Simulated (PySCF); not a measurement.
# ZrCl4 (zirconium tetrachloride): levels of theory compared

We compute a comparison of 6 runs (HF/3-21G, PBE/STO-3G, TPSS/STO-3G, PBE0/3-21G, wB97X/3-21G, PBE0/def2-SVP) of ZrCl4 (zirconium tetrachloride). The job is set up through a Python script.

The calculation is run with PySCF 2.14.0.

## (1) The system as given

The species is ZrCl4 (5 atoms), meant as a singlet with charge 0. SMILES: `[Cl][Zr]([Cl])([Cl])[Cl]`. The shape comes from GFN2-xTB, which is rough for such elements, and wasn't checked as a minimum.

Bond lengths: Cl1–Zr2 2.251 Å, Zr2–Cl3 2.252 Å, Zr2–Cl4 2.251 Å, Zr2–Cl5 2.252 Å. Angles: Cl1–Zr2–Cl3 109.5°, Cl1–Zr2–Cl4 109.4°, Cl1–Zr2–Cl5 109.5°, Cl3–Zr2–Cl4 109.5°, Cl3–Zr2–Cl5 109.5°, Cl4–Zr2–Cl5 109.5°.

## (2) Energy and forces at HF/3-21G (run 1)

run.py

```python
# [Cl][Zr]([Cl])([Cl])[Cl]
from pyscf import gto, scf

molecule = gto.M(
    atom='''
Cl    -0.203807    -0.423771     4.227733
Zr     0.001039     0.000094    -0.000605
Cl     2.839956    -2.755561    -1.568265
Cl    -3.824220    -0.790038    -1.686826
Cl     1.187013     3.969294    -0.972037
''',
    max_memory=1860,
    charge=0,
    basis='3-21g',
    verbose=3,
    unit='bohr',
)

calc0 = scf.RHF(molecule)
calc0.conv_tol = 1e-10
calc0.kernel()
if not calc0.converged:
    calc0 = calc0.newton().run(calc0.mo_coeff, calc0.mo_occ)

e_tot = calc0.e_tot
print('Final energy', e_tot)
grad = calc0.nuc_grad_method().kernel()
dip = calc0.dip_moment()
pop, q = calc0.mulliken_pop()
```

Run with:

```bash
OMP_NUM_THREADS=1 python run.py
```

Output:

```text
converged SCF energy = -5351.53979851569
Final energy -5351.539798515685
[... 8 lines left out ...]
Dipole moment(X, Y, Z, Debye):  0.00160,  0.00121, -0.00096
[... 94 lines left out ...]
charge of    4Cl =     -0.34242
```

It took 22 s on 1 thread of Intel Xeon at 2.50GHz (Skylake/Cascade Lake), shared host; peak memory 0.17 GiB.

## (3) Energy and gradient at PBE/STO-3G (run 2)

input.py

```python
from pyscf import gto, dft

mol = gto.M(
    atom=[
    ('Cl', (-0.107850, -0.224250, 2.237220)),
    ('Zr', (0.000550, 0.000050, -0.000320)),
    ('Cl', (1.502840, -1.458180, -0.829890)),
    ('Cl', (-2.023690, -0.418070, -0.892630)),
    ('Cl', (0.628140, 2.100460, -0.514380)),
],
    verbose=4,
    max_memory=1860,
    basis='sto-3g',
)

mf = dft.RKS(mol, xc='pbe')
mf.conv_tol = 1e-10
mf.grids.level = 5
mf.kernel()
if not mf.converged:
    mf = mf.newton().run(mf.mo_coeff, mf.mo_occ)

energy = mf.e_tot
print('E(%s) = %.9f' % ('PBE', energy))
grad = mf.nuc_grad_method().kernel()
mf.analyze()
```

Run with:

```bash
OMP_NUM_THREADS=1 python input.py
```

Output:

```text
PySCF version 2.14.0

[... 90 lines left out ...]
DFT Exchange-Correlation Energy =     -224.181437136799730
[... 10 lines left out ...]
MO #9   energy= -79.5280601408176  occ= 2
[... 8 lines left out ...]
MO #18  energy= -6.83572249408168  occ= 2
[... 8 lines left out ...]
MO #27  energy= -6.82898187317413  occ= 2
[... 8 lines left out ...]
MO #36  energy= -1.29400896957048  occ= 2
[... 8 lines left out ...]
MO #45  energy= -0.302495817049392 occ= 2
[... 8 lines left out ...]
MO #54  energy= -0.246743990000436 occ= 2
[... 8 lines left out ...]
MO #63  energy= 0.523699062271182  occ= 0
[... 71 lines left out ...]
Dipole moment(X, Y, Z, Debye):  0.00237,  0.00081, -0.00139
```

Wall time 40 s (1 thread of Intel Xeon at 2.50GHz (Skylake/Cascade Lake), shared host); peak memory 0.63 GiB.

Runs 3 to 5 aren't shown in full; the table further down has their settings and results.

## (4) Energy and gradient at PBE0/def2-SVP (core potential) (run 6)

input.xyz

```xyz
5
Cl4Zr
Cl    -0.107850    -0.224250     2.237220
Zr     0.000550     0.000050    -0.000320
Cl     1.502840    -1.458180    -0.829890
Cl    -2.023690    -0.418070    -0.892630
Cl     0.628140     2.100460    -0.514380
```

run.py

```python
from pyscf import gto, dft

system = gto.M(
    atom='input.xyz',
    ecp={'Zr': 'def2-svp'},
    max_memory=1860,
    verbose=3,
    spin=0,
    basis='def2-svp',
)

mf = dft.RKS(system, xc='pbe0')
mf.conv_tol = 1e-10
mf.grids.level = 5
mf.kernel()
if not mf.converged:
    mf = mf.newton().run(mf.mo_coeff, mf.mo_occ)

etot = mf.e_tot
print('E = %.10f Eh' % etot)
grad = mf.nuc_grad_method().kernel()
mf.analyze()
```

Run with:

```bash
OMP_NUM_THREADS=1 python run.py
```

Output:

```text
converged SCF energy = -1886.97937093858
[... 16 lines left out ...]
MO #7   energy= -9.55247348900931  occ= 2
[... 11 lines left out ...]
MO #19  energy= -7.28629392512084  occ= 2
[... 11 lines left out ...]
MO #31  energy= -0.416613067436189 occ= 2
[... 11 lines left out ...]
MO #43  energy= -0.0440249467943224 occ= 0
[... 11 lines left out ...]
MO #55  energy= 0.239182809729795  occ= 0
[... 11 lines left out ...]
MO #67  energy= 0.658656733536669  occ= 0
[... 11 lines left out ...]
MO #79  energy= 0.784314276272651  occ= 0
[... 11 lines left out ...]
MO #91  energy= 1.14832939144596   occ= 0
[... 11 lines left out ...]
MO #103 energy= 33.1978834936533   occ= 0
[... 6 lines left out ...]
Dipole moment(X, Y, Z, Debye):  0.00051,  0.00103, -0.00033
```

Run time: 67 s. Hardware: 1 thread of Intel Xeon at 2.50GHz (Skylake/Cascade Lake), shared host; peak memory 1 GiB.

## (5) All runs side by side

```
run                           level  integration grid  core potential   energy (Eh)  dipole moment (D)  HOMO energy (eV)  LUMO energy (eV)  wall time
  1                        HF/3-21G                 –               –  -5351.539799               0.00            -13.42             -0.35       22 s
  2                      PBE/STO-3G                 5               –  -5324.612332               0.00             -6.71              0.35       40 s
  3                     TPSS/STO-3G                 5               –  -5325.834935               0.00             -6.86              0.42       64 s
  4                      PBE0/3-21G                 5               –  -5355.456237               0.00            -10.10             -3.42       56 s
  5                     wB97X/3-21G                 5               –  -5356.388543               0.00            -12.48             -1.57       99 s
  6  PBE0/def2-SVP (core potential)                 5        def2-svp  -1886.979371               0.00             -9.74             -2.16       67 s
```

## (6) Outcome

```
                       quantity           value
            run 6: total energy  -1886.97937 Eh
           run 6: dipole moment          0.00 D
             run 6: HOMO energy        -9.74 eV
             run 6: LUMO energy        -2.16 eV
           run 6: HOMO–LUMO gap         7.58 eV
run 6: largest force on an atom      1.525 eV/Å
```

What this shows: The HOMO–LUMO gap runs from 6.69 eV (PBE0/3-21G) to 13.06 eV (HF/3-21G). Exact exchange widens orbital gaps. Totals of different functionals can't be ranked against each other. Some runs of one species differ in core potentials or relativity; totals across that change don't compare. In runs 2, 3 the basis is minimal, so dipoles, gaps and forces are rough. In runs 1, 2, 3, 4, 5 relativity is left out where basis or elements ask for it. All runs together took 5.8 min, the longest 99 s.
